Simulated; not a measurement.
# P2O3: a trial structure relaxed, part 2 of 4

Aim: relax P2O3 from this start, Th3Ga2 type (P4/mbm, No. 127), and see where it ends.

DFT PBE, scalar-relativistic, plane waves, PAW. The steps go on from the part before.

## Step 3: Coarse relaxation (candidate A)

The input, input.yaml:

```yaml
crystal:
  lattice:
    - [7.0987511623, 0.0, 0.0]
    - [0.0, 7.0987511623, 0.0]
    - [0.0, 0.0, 3.7481406137]
  atoms:
    - { symbol: P, position: [0.3827, 0.8827, 0.0] }
    - { symbol: P, position: [0.1173, 0.3827, 0.0] }
    - { symbol: P, position: [0.6173, 0.1173, 0.0] }
    - { symbol: P, position: [0.8827, 0.6173, 0.0] }
    - { symbol: O, position: [0.0, 0.0, 0.0], spin: 1.52 }
    - { symbol: O, position: [0.5, 0.5, 0.0], spin: 1.52 }
    - { symbol: O, position: [0.1768, 0.6768, 0.5], spin: 0.39 }
    - { symbol: O, position: [0.3232, 0.1768, 0.5], spin: 0.39 }
    - { symbol: O, position: [0.8232, 0.3232, 0.5], spin: 0.39 }
    - { symbol: O, position: [0.6768, 0.8232, 0.5], spin: 0.39 }
basis:
  ecutwfc: 420
kpoints:
  mp_grid: { grid: [4, 4, 4] }
hamiltonian:
  xc: pbe
scf:
  occupations: { method: gaussian, width: 0.1 }
  lower_state_search: "off"
output:
  forces: true
  stress: true
  eigenvalues: true
  populations: true
magnetization:
  spin_polarized: true
relax:
  adjacent_minimum: "off"
  f_tol: 0.04
  max_steps: 70
  cell: { stress_tol: 0.4 }
```

Launch:

```
$ dft run input.yaml --threads 1 --pin off --max-ram 2560MiB --backend cpu --events-out ev --progress --plain --runs-dir out
```

Standard output:

```text
Warning: RAYON_NUM_THREADS=1 ignored (pool sized by the plan → 1); use --threads N
Engine: dft, x86_64-unknown-linux-gnu
Pseudopotentials: kind: paw
Pseudopotential: P, paw, valence charge 5, recommended cutoff 420 eV (normal), P.paw
Pseudopotential: O, paw, valence charge 6, recommended cutoff 420 eV (normal), O.paw
Functional definition: PBE
  parameter kappa = 0.804
  parameter beta = 0.06672455060314922
  exchange = pbe_x(kappa = kappa, mu = beta*pi^2/3)
  correlation = pbe_c(beta = beta)
Crystal: 10 atoms, lattice volume = 188.877 Å³
Basis set: ecut = 420 eV, 3713 PW (Γ), exchange–correlation on 96×96×54 points (8 copies of the dense FFT grid, shifted against one another)
Bands: 41, of which v1, the nominal top of the filled ones, is band 28 counted from 1 (27 counted from 0)
Symmetry: 16 space group operations
Space group: P4/mbm (ITA 127), of the structure as read, at distance tolerance 5.7e-5 Å
Magnetic group: BNS 127.387 (UNI 1047), of the structure as read, at distance tolerance 5.7e-5 Å
k-points: 18 of 64
Non-local potential: P, projectors of the file, l = 0: 2, l = 1: 2, l = 2: 2
Non-local potential: O, projectors of the file, l = 0: 2, l = 1: 2, l = 2: 1
PAW form: soft (Blöchl's): semilocal exchange-correlation on the pseudo side does not see the compensation charge
PAW one-centre angular grid: P, 110 points (default); XC on 64 Gauss nodes
PAW one-centre angular grid: O, 110 points (default); XC on 64 Gauss nodes
Starting moments: Σ|m| = 4.6 μB on 6 of 10 sites
Initial wavefunctions: pseudopotential atomic-orbital guess
Functional: x = pbe(κ = 0.804, μ = 0.2195149727645171), c = pbe(β = 0.06672455060314922)
SCF iter   1: F=—  HF=-6398.793332 eV  |F-HF|=—  |Δ(HF+E_count)|=         —  Δρ=5.46e-2 (↑2.29e-2 ↓5.46e-2)  dr2=1.52e1  dr2_m=7.70e-1  M=4.331 μB ∫|m|=5.244 μB  β_m=0.30  ethr=3.10e-3  ⟨swp⟩=8.6  Hψ=7014  notcnv=0
preconditioner: auto → Kerker (q_TF=auto, 2.228 Å⁻¹)  [metal: Δε(μ)=0.018 eV  Ē_g=8.307 eV  σ=0.100 eV  W_gap=0.10  n_scr=38 (ndim 8)  ℏωp=20.2 eV  f_vac=0.020  D(μ)=4.13/eV (n_scr^D=30)]
spin=Collinear: Kerker preconditioning applied to the charge; magnetization (m = ρ↑ − ρ↓) channel mixes plain (no charge-response kernel on spin).
SCF iter   2: F=—  HF=-6398.254312 eV  |F-HF|=—  |Δ(HF+E_count)|=   5.39e-1  Δρ=6.02e-2 (↑2.72e-2 ↓6.02e-2)  dr2=1.47e1  dr2_m=9.52e-1  M=3.058 μB ∫|m|=3.806 μB  β_m=0.30  ethr=3.10e-3  ⟨swp⟩=2.1  Hψ=3087  notcnv=0  defer=139
SCF iter   3: F=—  HF=-6397.646806 eV  |F-HF|=—  |Δ(HF+E_count)|=   6.08e-1  Δρ=2.36e-2 (↑1.21e-2 ↓2.36e-2)  dr2=1.75e0  dr2_m=2.81e-1  M=3.942 μB ∫|m|=4.749 μB  β_m=0.30  ethr=3.10e-3  ⟨swp⟩=2.1  Hψ=2317  notcnv=0  defer=144
SCF iter   4: F=—  HF=-6397.495788 eV  |F-HF|=—  |Δ(HF+E_count)|=   1.51e-1  Δρ=1.39e-2 (↑8.76e-3 ↓1.39e-2)  dr2=5.95e-1  dr2_m=1.11e-1  M=3.786 μB ∫|m|=4.615 μB  β_m=0.30  ethr=3.10e-3  ⟨swp⟩=2.1  Hψ=2072  notcnv=0  defer=97
SCF iter   5: F=—  HF=-6397.505549 eV  |F-HF|=—  |Δ(HF+E_count)|=   9.76e-3  Δρ=8.35e-3 (↑6.86e-3 ↓8.35e-3)  dr2=1.88e-2  dr2_m=9.19e-2  M=3.833 μB ∫|m|=4.719 μB  β_m=1.00  ethr=1.06e-3  ⟨swp⟩=2.0  Hψ=1665  notcnv=0  defer=104
SCF iter   6: F=—  HF=-6397.580765 eV  |F-HF|=—  |Δ(HF+E_count)|=   7.52e-2  Δρ=5.61e-3 (↑1.32e-3 ↓5.61e-3)  dr2=6.13e-2  dr2_m=1.41e-2  M=3.841 μB ∫|m|=4.846 μB  β_m=0.30  ethr=3.36e-5  ⟨swp⟩=2.9  Hψ=2839  notcnv=0  defer=102
SCF iter   7: F=—  HF=-6397.599930 eV  |F-HF|=—  |Δ(HF+E_count)|=   1.92e-2  Δρ=4.33e-3 (↑1.42e-3 ↓4.33e-3)  dr2=5.30e-2  dr2_m=9.83e-3  M=3.833 μB ∫|m|=4.848 μB  β_m=0.30  ethr=3.36e-5  ⟨swp⟩=2.4  Hψ=2024  notcnv=0  defer=102
SCF iter   8: F=—  HF=-6397.606898 eV  |F-HF|=—  |Δ(HF+E_count)|=   6.97e-3  Δρ=2.79e-3 (↑9.59e-4 ↓2.79e-3)  dr2=4.78e-3  dr2_m=5.52e-3  M=3.802 μB ∫|m|=4.817 μB  β_m=0.30  ethr=3.36e-5  ⟨swp⟩=1.7  Hψ=1463  notcnv=0  defer=102
SCF iter   9: F=—  HF=-6397.612883 eV  |F-HF|=—  |Δ(HF+E_count)|=   5.99e-3  Δρ=2.08e-3 (↑1.61e-3 ↓2.08e-3)  dr2=5.87e-3  dr2_m=4.91e-3  M=3.790 μB ∫|m|=4.804 μB  β_m=0.30  ethr=8.53e-6  ⟨swp⟩=2.3  Hψ=2119  notcnv=0  defer=102
SCF iter  10: F=—  HF=-6397.615933 eV  |F-HF|=—  |Δ(HF+E_count)|=   3.05e-3  Δρ=1.36e-3 (↑1.22e-3 ↓1.36e-3)  dr2=3.61e-4  dr2_m=2.85e-3  M=3.799 μB ∫|m|=4.821 μB  β_m=1.00  ethr=8.53e-6  ⟨swp⟩=1.4  Hψ=1542  notcnv=0  defer=102
SCF iter  11: F=—  HF=-6397.618878 eV  |F-HF|=—  |Δ(HF+E_count)|=   2.95e-3  Δρ=5.87e-4 (↑3.81e-4 ↓5.87e-4)  dr2=1.52e-4  dr2_m=3.78e-4  M=3.793 μB ∫|m|=4.828 μB  β_m=0.30  ethr=6.44e-7  ⟨swp⟩=2.4  Hψ=2506  notcnv=0  defer=102
SCF iter  12: F=—  HF=-6397.620183 eV  |F-HF|=—  |Δ(HF+E_count)|=   1.31e-3  Δρ=4.69e-4 (↑3.56e-4 ↓4.69e-4)  dr2=2.35e-5  dr2_m=2.89e-4  M=3.792 μB ∫|m|=4.827 μB  β_m=0.30  ethr=2.71e-7  ⟨swp⟩=2.4  Hψ=2414  notcnv=0  defer=102
SCF iter  13: F=—  HF=-6397.620860 eV  |F-HF|=—  |Δ(HF+E_count)|=   6.77e-4  Δρ=4.45e-4 (↑2.87e-4 ↓4.45e-4)  dr2=2.84e-5  dr2_m=2.27e-4  M=3.790 μB ∫|m|=4.826 μB  β_m=0.30  ethr=4.19e-8  ⟨swp⟩=2.0  Hψ=2322  notcnv=0  defer=102
SCF iter  14: F=—  HF=-6397.621254 eV  |F-HF|=—  |Δ(HF+E_count)|=   3.93e-4  Δρ=3.27e-4 (↑3.27e-4 ↓2.95e-4)  dr2=1.49e-5  dr2_m=1.64e-4  M=3.790 μB ∫|m|=4.827 μB  β_m=0.30  ethr=4.19e-8  ⟨swp⟩=2.0  Hψ=2227  notcnv=0  defer=102
SCF iter  15: F=—  HF=-6397.621458 eV  |F-HF|=—  |Δ(HF+E_count)|=   2.05e-4  Δρ=3.43e-4 (↑2.28e-4 ↓3.43e-4)  dr2=2.19e-5  dr2_m=1.40e-4  M=3.789 μB ∫|m|=4.825 μB  β_m=0.30  ethr=2.67e-8  ⟨swp⟩=2.0  Hψ=2225  notcnv=0  defer=102
SCF iter  16: F=—  HF=-6397.621584 eV  |F-HF|=—  |Δ(HF+E_count)|=   1.26e-4  Δρ=2.93e-4 (↑1.89e-4 ↓2.93e-4)  dr2=1.29e-5  dr2_m=1.00e-4  M=3.789 μB ∫|m|=4.825 μB  β_m=0.30  ethr=2.67e-8  ⟨swp⟩=2.0  Hψ=2085  notcnv=0  defer=102
Mixer restart at iter 16: flushing history
spin-set hold released at iteration 16 (site moments' squared step at or under half its running peak, from the soft ceiling on): the magnetisation degrees of freedom join the quasi-Newton model from the next iteration; the mixer history was flushed
SCF iter  17: F=—  HF=-6397.621660 eV  |F-HF|=—  |Δ(HF+E_count)|=   7.59e-5  Δρ=2.40e-4 (↑1.63e-4 ↓2.40e-4)  dr2=6.82e-6  dr2_m=6.92e-5  M=3.789 μB ∫|m|=4.826 μB  β_m=0.58  ethr=2.31e-8  ⟨swp⟩=2.0  Hψ=2013  notcnv=0  defer=102
SCF iter  18: F=—  HF=-6397.621822 eV  |F-HF|=—  |Δ(HF+E_count)|=   1.62e-4  Δρ=3.41e-4 (↑4.53e-5 ↓3.41e-4)  dr2=3.31e-4  dr2_m=4.41e-5  M=3.787 μB ∫|m|=4.824 μB  β_m=0.65  ethr=1.22e-8  ⟨swp⟩=2.6  Hψ=2498  notcnv=0  defer=102
SCF iter  19: F=—  HF=-6397.621807 eV  |F-HF|=—  |Δ(HF+E_count)|=   1.51e-5  Δρ=6.01e-5 (↑6.01e-5 ↓3.12e-5)  dr2=1.07e-5  dr2_m=1.83e-6  M=3.789 μB ∫|m|=4.827 μB  β_m=0.76  ethr=1.22e-8  ⟨swp⟩=2.5  Hψ=2592  notcnv=0  defer=102
SCF iter  20: F=—  HF=-6397.621814 eV  |F-HF|=—  |Δ(HF+E_count)|=   6.38e-6  Δρ=9.27e-5 (↑3.04e-5 ↓9.27e-5)  dr2=3.28e-5  dr2_m=2.48e-6  M=3.790 μB ∫|m|=4.829 μB  β_m=0.65  ethr=1.22e-8  ⟨swp⟩=2.0  Hψ=2330  notcnv=0  defer=102  recentre
SCF iter  21: F=—  HF=-6397.621812 eV  |F-HF|=—  |Δ(HF+E_count)|=   1.95e-6  Δρ=2.88e-5 (↑1.83e-5 ↓2.88e-5)  dr2=1.14e-6  dr2_m=8.55e-7  M=3.790 μB ∫|m|=4.829 μB  β_m=0.82  ethr=1.22e-8  ⟨swp⟩=2.5  Hψ=2163  notcnv=0  defer=102
SCF iter  22: F=—  HF=-6397.621812 eV  |F-HF|=—  |Δ(HF+E_count)|=   7.77e-7  Δρ=1.93e-5 (↑8.64e-6 ↓1.93e-5)  dr2=4.00e-7  dr2_m=3.19e-7  M=3.791 μB ∫|m|=4.832 μB  β_m=0.91  ethr=2.04e-9  ⟨swp⟩=2.3  Hψ=2289  notcnv=0  defer=102
SCF iter  23: F=—  HF=-6397.621813 eV  |F-HF|=—  |Δ(HF+E_count)|=   4.23e-7  Δρ=8.19e-6 (↑4.67e-6 ↓8.19e-6)  dr2=1.30e-7  dr2_m=5.79e-8  M=3.792 μB ∫|m|=4.835 μB  β_m=0.96  ethr=7.13e-10  ⟨swp⟩=2.1  Hψ=2331  notcnv=0  defer=102
SCF iter  24: F=-6397.621813 eV  HF=-6397.621813 eV  |F-HF|=1.75e-9  |Δ(HF+E_count)|=   8.58e-8  Δρ=1.82e-6 (↑1.06e-6 ↓1.82e-6)  dr2=7.29e-9  dr2_m=2.28e-9  M=3.793 μB ∫|m|=4.837 μB  ethr=1.79e-10  ⟨swp⟩=12.7  Hψ=6911  notcnv=0
SCF 1 converged in 24 iterations: F = -6397.621813 eV  dr2 = 7.29e-9
relax step   1: F+E_penalty+E_count = -6397.62181294 eV  Δ(F+E_penalty+E_count) = +0.000e0 eV  max|allowed force component| = 7.968e-1 eV/Å  Δτ_max = 0.0000 Å  P = -20.202 GPa  Ω = 188.877 Å³  (24 SCF iters, dr2 threshold 1.00e-7 eV, accepted)
[... from here on, the SCF cycles and remarks between the steps are left out ...]
relax step   2: F+E_penalty+E_count = -6401.47130401 eV  Δ(F+E_penalty+E_count) = -3.849e0 eV  max|allowed force component| = 9.768e-1 eV/Å  Δτ_max = 0.0826 Å  P = -21.784 GPa  Ω = 163.340 Å³  energy of the carried Pulay correction = +7.034e-2 eV  (12 SCF iters, dr2 threshold 1.00e-6 eV, accepted)
relax step   3: F+E_penalty+E_count = -6405.05028266 eV  Δ(F+E_penalty+E_count) = -3.579e0 eV  max|allowed force component| = 8.608e-1 eV/Å  Δτ_max = 0.0884 Å  P = -21.468 GPa  Ω = 141.038 Å³  energy of the carried Pulay correction = +1.407e-1 eV  (11 SCF iters, dr2 threshold 1.00e-6 eV, accepted)
relax step   4: F+E_penalty+E_count = -6408.44215270 eV  Δ(F+E_penalty+E_count) = -3.392e0 eV  max|allowed force component| = 1.349e0 eV/Å  Δτ_max = 0.0755 Å  P = -19.186 GPa  Ω = 120.116 Å³  energy of the carried Pulay correction = +2.160e-1 eV  (13 SCF iters, dr2 threshold 1.00e-6 eV, accepted)
relax step   5: F+E_penalty+E_count = -6411.01261953 eV  Δ(F+E_penalty+E_count) = -2.570e0 eV  max|allowed force component| = 1.903e0 eV/Å  Δτ_max = 0.0989 Å  P = -10.054 GPa  Ω = 103.170 Å³  energy of the carried Pulay correction = +2.847e-1 eV  (10 SCF iters, dr2 threshold 1.00e-6 eV, accepted)
relax step   6: F+E_penalty+E_count = -6412.80226862 eV  Δ(F+E_penalty+E_count) = -1.790e0 eV  max|allowed force component| = 2.088e0 eV/Å  Δτ_max = 0.1469 Å  P = +9.795 GPa  Ω = 89.771 Å³  energy of the carried Pulay correction = +3.446e-1 eV  (9 SCF iters, dr2 threshold 1.00e-6 eV, accepted)
relax step   7: F+E_penalty+E_count = -6414.48945991 eV  Δ(F+E_penalty+E_count) = -1.687e0 eV  max|allowed force component| = 1.880e0 eV/Å  Δτ_max = 0.1984 Å  P = +37.377 GPa  Ω = 81.739 Å³  energy of the carried Pulay correction = +3.831e-1 eV  (10 SCF iters, dr2 threshold 1.00e-6 eV, accepted)
relax step   8: F+E_penalty+E_count = -6417.50932118 eV  Δ(F+E_penalty+E_count) = -3.020e0 eV  max|allowed force component| = 9.614e-1 eV/Å  Δτ_max = 0.1614 Å  P = +29.167 GPa  Ω = 86.821 Å³  energy of the carried Pulay correction = +3.585e-1 eV  (8 SCF iters, dr2 threshold 1.00e-6 eV, accepted)
relax step   9: F+E_penalty+E_count = -6419.36280566 eV  Δ(F+E_penalty+E_count) = -1.853e0 eV  max|allowed force component| = 5.901e-1 eV/Å  Δτ_max = 0.1166 Å  P = +6.685 GPa  Ω = 99.102 Å³  energy of the carried Pulay correction = +3.023e-1 eV  (8 SCF iters, dr2 threshold 1.00e-6 eV, accepted)
relax step  10: F+E_penalty+E_count = -6419.85268305 eV  Δ(F+E_penalty+E_count) = -4.899e-1 eV  max|allowed force component| = 2.706e-1 eV/Å  Δτ_max = 0.2000 Å  P = +5.558 GPa  Ω = 102.801 Å³  energy of the carried Pulay correction = +2.863e-1 eV  (8 SCF iters, dr2 threshold 1.00e-6 eV, accepted)
relax step  11: F+E_penalty+E_count = -6420.07317153 eV  Δ(F+E_penalty+E_count) = -2.205e-1 eV  max|allowed force component| = 1.932e-1 eV/Å  Δτ_max = 0.1217 Å  P = -0.159 GPa  Ω = 109.290 Å³  energy of the carried Pulay correction = +2.590e-1 eV  (8 SCF iters, dr2 threshold 1.00e-6 eV, accepted)
relax step  12: F+E_penalty+E_count = -6419.96791476 eV  Δ(F+E_penalty+E_count) = +1.053e-1 eV  max|allowed force component| = 6.656e-1 eV/Å  Δτ_max = 0.1287 Å  P = -4.723 GPa  Ω = 109.786 Å³  energy of the carried Pulay correction = +2.570e-1 eV  (8 SCF iters, dr2 threshold 1.00e-6 eV, rejected (line search))
relax step  13: F+E_penalty+E_count = -6420.10441424 eV  Δ(F+E_penalty+E_count) = -3.124e-2 eV  max|allowed force component| = 2.874e-2 eV/Å  Δτ_max = 0.0633 Å  P = -0.078 GPa  Ω = 108.429 Å³  energy of the carried Pulay correction = +2.626e-1 eV  (8 SCF iters, accepted)
relax step  14: F+E_penalty+E_count = -6420.06884755 eV  Δ(F+E_penalty+E_count) = +3.557e-2 eV  max|allowed force component| = 2.850e-2 eV/Å  Δτ_max = 0.0000 Å  P = -0.712 GPa  Ω = 108.429 Å³  stress off target by 1.00e0 GPa  SCF on the basis re-selected at this cell (its energy is not comparable with the rows above)  (6 SCF iters)
relax step  15: F+E_penalty+E_count = -6420.07362361 eV  Δ(F+E_penalty+E_count) = -4.776e-3 eV  max|allowed force component| = 4.505e-2 eV/Å  Δτ_max = 0.0090 Å  P = +0.483 GPa  Ω = 107.212 Å³  energy of the carried Pulay correction = +4.772e-3 eV  (7 SCF iters, dr2 threshold 1.00e-6 eV, accepted)
relax step  16: F+E_penalty+E_count = -6420.07389747 eV  Δ(F+E_penalty+E_count) = -2.739e-4 eV  max|allowed force component| = 8.617e-3 eV/Å  Δτ_max = 0.0057 Å  P = +0.016 GPa  Ω = 107.710 Å³  energy of the carried Pulay correction = +2.858e-3 eV  (7 SCF iters, dr2 threshold 1.00e-6 eV, accepted)
relax step  17: F+E_penalty+E_count = -6420.07098213 eV  Δ(F+E_penalty+E_count) = +2.915e-3 eV  max|allowed force component| = 8.573e-3 eV/Å  Δτ_max = 0.0000 Å  P = -0.026 GPa  Ω = 107.710 Å³  stress off target by 8.52e-2 GPa  SCF on the basis re-selected at this cell (its energy is not comparable with the rows above)  (4 SCF iters)
basis re-selected at this cell: Δ(F+E_penalty+E_count) = +2.915e-3 eV, ΔP = -0.042 GPa vs the last step (what re-selecting the basis moved, of the pressure what is left beyond the Pulay correction that the steps carried, after the strain that the cell walked since its last selection, with what the two solves' SCF thresholds leave and, on support functions, any second-order correction that the steps lacked; it is no measure of the basis error at this ecutwfc). This SCF's stress stands 8.52e-2 GPa from its target on what of the cell is left free (relax.cell.stress_tol is 4.00e-1 GPa) and its largest allowed force component is 8.57e-3 eV/Å (relax.f_tol is 4.00e-2 eV/Å): within both
SCF converged after 4 iterations
Magnetization: 0.0000 μB (28.0000 up, 28.0000 down)
Absolute magnetization: 0.0000 μB (∫|ρ↑−ρ↓|, with the PAW one-centre terms)
Spin contamination: 0.0000 ħ² per cell (⟨S²⟩ above its minimum at these occupations)
Per-site moments (μB) at R_I (Å): [(4.819206799193133e-8, 0.6990390299637327), (4.819206803674004e-8, 0.699039029963732), (4.819206800686732e-8, 0.6990390299637322), (4.8192068067133516e-8, 0.6990390299637329), (-4.1513405665799323e-7, 0.9098017337441052), (-4.151340566527614e-7, 0.9098017337441052), (9.08459746595025e-9, 0.6990390299637327), (9.084597467229835e-9, 0.699039029963732), (9.084597492768232e-9, 0.6990390299637322), (9.084597475285591e-9, 0.6990390299637329)]
Free energy (F): -6420.070982 eV
Harris-Foulkes:  -6420.070982 eV  (|F-HF|=2.28e-9)
Internal energy: -6420.070982 eV  (E = F + TS)
E sigma→0 (E₀):  -6420.070982 eV
Fermi energy:    8.583855 eV
--- Per-component energies (eV) ---
  E_band       = -11.455274
  E_kinetic    = 1329.493785
  E_local      = -2264.834458  (includes V_loc(G=0)·N_el)
  E_nonlocal   = 420.465258
  E_hartree    = 774.638136
  E_xc         = -684.860829
  E_vxc        = -803.622151  (∫ρ·V_xc dr)
  E_paw        = -3223.498758  (= ΣΔE_a)
  E_vpaw       = -242.248097  (= ΣTr[D̂ρ^β])
  E_aug_tail   = 0.014436  (compensation charges beyond the density's cutoff)
  E_ewald      = -2771.488553
  E_smearing   = -0.000000  (= −TS)
  E_closure    = -0.000000  (closes the sum)
  Σ components = -6420.070982   (vs F -6420.070982, Δ=0.00e0)
--- Forces (eV/Å), atoms counted from 1 ---
  atom   1  P      0.00857296     0.00857296    -0.00000000
  atom   2  P     -0.00857296     0.00857296    -0.00000000
  atom   3  P     -0.00857296    -0.00857296     0.00000000
  atom   4  P      0.00857296    -0.00857296     0.00000000
  atom   5  O     -0.00000000    -0.00000000    -0.00000000
  atom   6  O     -0.00000000     0.00000000     0.00000000
  atom   7  O     -0.00485676    -0.00485676    -0.00000000
  atom   8  O      0.00485676    -0.00485676     0.00000000
  atom   9  O      0.00485676     0.00485676     0.00000000
  atom  10  O     -0.00485676     0.00485676    -0.00000000
  max |Σ_I F_I| component: 1.56e-17 eV/Å
--- Stress (GPa, compression-positive) ---
        0.003405       0.000000      -0.000000
        0.000000       0.003405      -0.000000
       -0.000000      -0.000000      -0.085243
  P = ⅓ Tr σ = -0.0261 GPa (-0.261 kbar)
--- Band table (eV; the first three rows and the last of 36) ---
  k-point 0 ↑: bands = ["-14.2339", "-13.6715", "-13.6715", "-13.5080", "-9.2301", "-8.7573", "-2.0120", "-1.4153", "-1.4153", "0.8323", "1.0943", "1.0943", "1.0960", "1.1808", "1.5352", "1.5352", "2.3957", "3.3936", "3.5162", "4.1416", "4.1416", "6.2952", "6.2952", "7.3976", "7.8989", "7.8989", "8.0554", "8.2228", "9.0318", "10.2163", "11.1682", "11.1682", "11.2333", "11.9346", "14.2125", "14.2125", "15.0626", "15.6405", "15.6405", "16.6668", "17.9951"]
[... 3 lines left out ...]
--- Relaxed structure (15 steps of the walk, 14 accepted, 2 SCFs on fresh bases) ---
  F+E_penalty+E_count = -6420.07098213 eV   max|allowed force component| = 8.573e-3 eV/Å   (the final SCF, on the basis selected at the relaxed cell)
  cell:  # Å, volume = 107.7102 Å³
    - [6.227460038392407, -5.1305637506631746e-33, 0.0]
    - [-5.1305637506631746e-33, 6.227460038392407, 0.0]
    - [0.0, 0.0, 2.7773768785669537]
  atoms:
    - { symbol: P, position: [0.2647722511909016, 0.7647722511909018, 0.0] }
    - { symbol: P, position: [0.23522774880909833, 0.2647722511909016, 0.0] }
    - { symbol: P, position: [0.7352277488090981, 0.23522774880909833, 0.0] }
    - { symbol: P, position: [0.7647722511909018, 0.7352277488090981, 0.0] }
    - { symbol: O, position: [1.124103072082875e-18, 1.0507920021644272e-18, 0.0] }
    - { symbol: O, position: [0.49999999999999994, 0.49999999999999994, 0.0] }
    - { symbol: O, position: [0.15448880205025847, 0.6544888020502582, 0.5] }
    - { symbol: O, position: [0.3455111979497414, 0.15448880205025847, 0.5] }
    - { symbol: O, position: [0.8455111979497415, 0.3455111979497414, 0.5] }
    - { symbol: O, position: [0.6544888020502582, 0.8455111979497415, 0.5] }
--- Löwdin populations: 10 sites ---
  site symbol       q [e]    m [muB]
     0      P      3.8595     0.0000
     1      P      3.8595     0.0000
     2      P      3.8595     0.0000
     3      P      3.8595     0.0000
     4      O      6.7011    -0.0000
     5      O      6.7011    -0.0000
     6      O      6.6058     0.0000
     7      O      6.6058     0.0000
     8      O      6.6058     0.0000
     9      O      6.6058     0.0000
  spilling = 0.013154 (of n_electrons = 56.000000)
```

Run time: 4.4 min. Hardware: 1 thread of Intel Xeon at 2.60GHz (Ice Lake), shared host; peak memory 0.62 GiB.

The steps of the relaxation:

| step | E - E(step 1) (eV/cell) | largest force component (eV/Å) | pressure (GPa) | volume (Å³) |
| --- | --- | --- | --- | --- |
| 1 | 0.0000 | 0.7968 | -20.20 | 188.88 |
| 2 | -3.8495 | 0.9768 | -21.78 | 163.34 |
| 3 | -7.4285 | 0.8608 | -21.47 | 141.04 |
| 4 | -10.8203 | 1.3485 | -19.19 | 120.12 |
| 5 | -13.3908 | 1.9032 | -10.05 | 103.17 |
| 6 | -15.1805 | 2.0884 | 9.80 | 89.77 |
| 7 | -16.8676 | 1.8796 | 37.38 | 81.74 |
| 8 | -19.8875 | 0.9615 | 29.17 | 86.82 |
| 9 | -21.7410 | 0.5901 | 6.69 | 99.10 |
| 10 | -22.2309 | 0.2706 | 5.56 | 102.80 |
| 11 | -22.4514 | 0.1932 | -0.16 | 109.29 |
| 12 | -22.3461 | 0.6656 | -4.72 | 109.79 |
| 13 | -22.4826 | 0.0287 | -0.08 | 108.43 |
| 14 | -22.4470 | 0.0285 | -0.71 | 108.43 |
| 15 | -22.4518 | 0.0450 | 0.48 | 107.21 |
| 16 | -22.4521 | 0.0086 | 0.02 | 107.71 |
| 17 | -22.4492 | 0.0086 | -0.03 | 107.71 |

Step 1 is the start. Steps 14, 17 each repeat the geometry before them on a plane-wave basis chosen anew, so the energy can jump there without any move. Step 12 was tried and not accepted.

|  | before | after | change |
| --- | --- | --- | --- |
| a (Å) | 7.099 | 6.227 | -12.3 % |
| b (Å) | 7.099 | 6.227 | -12.3 % |
| c (Å) | 3.748 | 2.777 | -25.9 % |
| volume (Å³/atom) | 18.89 | 10.77 | -43.0 % |
| shortest distance (Å) | 2.355 | 1.695 | -28.0 % |
| space group (0.01 Å) | P4/mbm | P4/mbm | same |

Forces and stress were held to the start's 16 operations: a distortion of lower symmetry was not tested.

Site by site:

| atom | Löwdin electrons |
| --- | --- |
| P1 | 3.86 |
| P2 | 3.86 |
| P3 | 3.86 |
| P4 | 3.86 |
| O5 | 6.70 |
| O6 | 6.70 |
| O7 | 6.61 |
| O8 | 6.61 |
| O9 | 6.61 |
| O10 | 6.61 |

The Löwdin counts miss 0.74 of the 56 electrons, which the atomic orbitals do not span, so they are no charges.

[end of part 2 of 4]
